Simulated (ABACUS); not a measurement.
Here is an ABACUS 3.10.1 calculation.

The input run_abacus.py:

```python
"""ABACUS run from a structure file: ASE reads it, the script writes STRU, KPT and INPUT."""
import re
import subprocess
from ase.io import read
from ase.units import Bohr

atoms = read("POSCAR")
atoms = atoms[(-atoms.numbers).argsort(kind="stable")]  # ABACUS lists atoms element by element
pseudo = {'Ir': 'Ir.upf', 'W': 'W.upf', 'Pd': 'Pd.upf', 'Mo': 'Mo.upf', 'Ni': 'Ni.upf'}
orbital = {'Ir': 'Ir_confined-atom_7au_3s2p2d1f.orb', 'W': 'W_confined-atom_7au_3s2p2d1f.orb', 'Pd': 'Pd_confined-atom_7au_3s2p2d1f.orb', 'Mo': 'Mo_confined-atom_7au_3s2p2d1f.orb', 'Ni': 'Ni_confined-atom_7au_3s2p2d1f.orb'}
magmoms = [0.6, 0.0, 0.0, 1.0, 1.0]
kmesh = [5, 5, 4]
params = {
    'suffix': 'NiMoIrPdW',
    'calculation': 'scf',
    'basis_type': 'lcao',
    'pseudo_dir': './',
    'orbital_dir': './',
    'symmetry': 1,
    'dft_functional': 'pbe',
    'ecutwfc': 100,
    'pseudo_rcut': 7,
    'nspin': 2,
    'nbands': 52,
    'ks_solver': 'genelpa',
    'smearing_method': 'fd',
    'smearing_sigma': 0.00367493,
    'scf_thr': 1e-07,
    'scf_nmax': 100,
    'mixing_type': 'broyden',
    'mixing_beta': 0.4,
    'cal_force': 1,
    'cal_stress': 1,
    'out_mul': 1,
    'out_chg': 1,
    'out_pot': 2,
    'out_elf': 1,
}

symbols = atoms.get_chemical_symbols()
elements = list(dict.fromkeys(symbols))
lines = ["ATOMIC_SPECIES"] + [f"{e} {atoms.get_masses()[symbols.index(e)]:.4f} {pseudo[e]}" for e in elements]
if orbital:
    lines += ["", "NUMERICAL_ORBITAL"] + [orbital[e] for e in elements]
lines += ["", "LATTICE_CONSTANT", f"{1 / Bohr:.10f}", "", "LATTICE_VECTORS"]
lines += [" ".join(f"{x:.10f}" for x in v) for v in atoms.cell]
lines += ["", "ATOMIC_POSITIONS", "Direct"]
for e in elements:
    lines += ["", e, "0.0", str(symbols.count(e))]
    for i, p in enumerate(atoms.get_scaled_positions(wrap=False)):
        if symbols[i] == e:
            mag = "" if magmoms is None else " mag " + " ".join(str(x) for x in (magmoms[i] if isinstance(magmoms[i], list) else [magmoms[i]]))
            lines.append(" ".join(f"{x:.10f}" for x in p) + " 1 1 1" + mag)
open("STRU", "w").write("\n".join(lines) + "\n")
open("KPT", "w").write("K_POINTS\n0\nGamma\n%d %d %d 0 0 0\n" % tuple(kmesh))
open("INPUT", "w").write("INPUT_PARAMETERS\n" + "".join(f"{k:<20s}{v}\n" for k, v in params.items()))

done = subprocess.run(['mpirun', '-np', '4', 'abacus'])
if done.returncode:
    raise SystemExit(done.returncode)
log = open("OUT.NiMoIrPdW/running_scf.log").read()
print("final energy (eV):", re.findall(r"FINAL_ETOT_IS (\S+)", log))
```

File POSCAR:

```
NiMoIrPdW
1.0
    4.1467000000      0.0000000000      0.0000000000
   -2.0733500000      3.5911500000      0.0000000000
    0.0000000000      0.0000000000      5.2538013000
Ni Mo Pd Ir W
1 1 1 1 1
Direct
    0.0000000000      0.0000000000      0.0222100000
    0.6666700000      0.3333300000      0.4599600000
    0.3333300000      0.6666700000      0.7460100000
    0.3333300000      0.6666700000      0.2564100000
    0.6666700000      0.3333300000      0.9998500000
```

Potentials or basis: PseudoDojo NC SR 0.4.1 PBE standard, DZP LCAO (the cutoffs set its grid).

The run is started by

```console
$ OMP_NUM_THREADS=1 python run_abacus.py > log
```

Task: Predict the largest force.

Result: 0.757 eV/Å.

Task: What does it give for the pressure?

Result: 8.8 GPa.

Forces in eV/Å, atoms in the order of the input:
```
Ir   0.001  0.000 -0.183
W   -0.001  0.000 -0.684
Pd   0.000  0.000  0.127
Mo   0.000  0.000  0.757
Ni   0.000  0.000 -0.017
```

Caveat: the atomic orbitals were generated for these runs and aren't a published set; this set's palladium file may shift the pressure by some GPa; the basis of atomic orbitals isn't converged, which shifts pressures, moduli and gaps. The run has no spin-orbit coupling, so splittings on Ir, W are missing.

The PBE single point behind this (5 atoms in its input) took 53 s on 4 MPI ranks of Intel Xeon Platinum 8375C (Ice Lake). The host was shared with other jobs, which can slow a run.
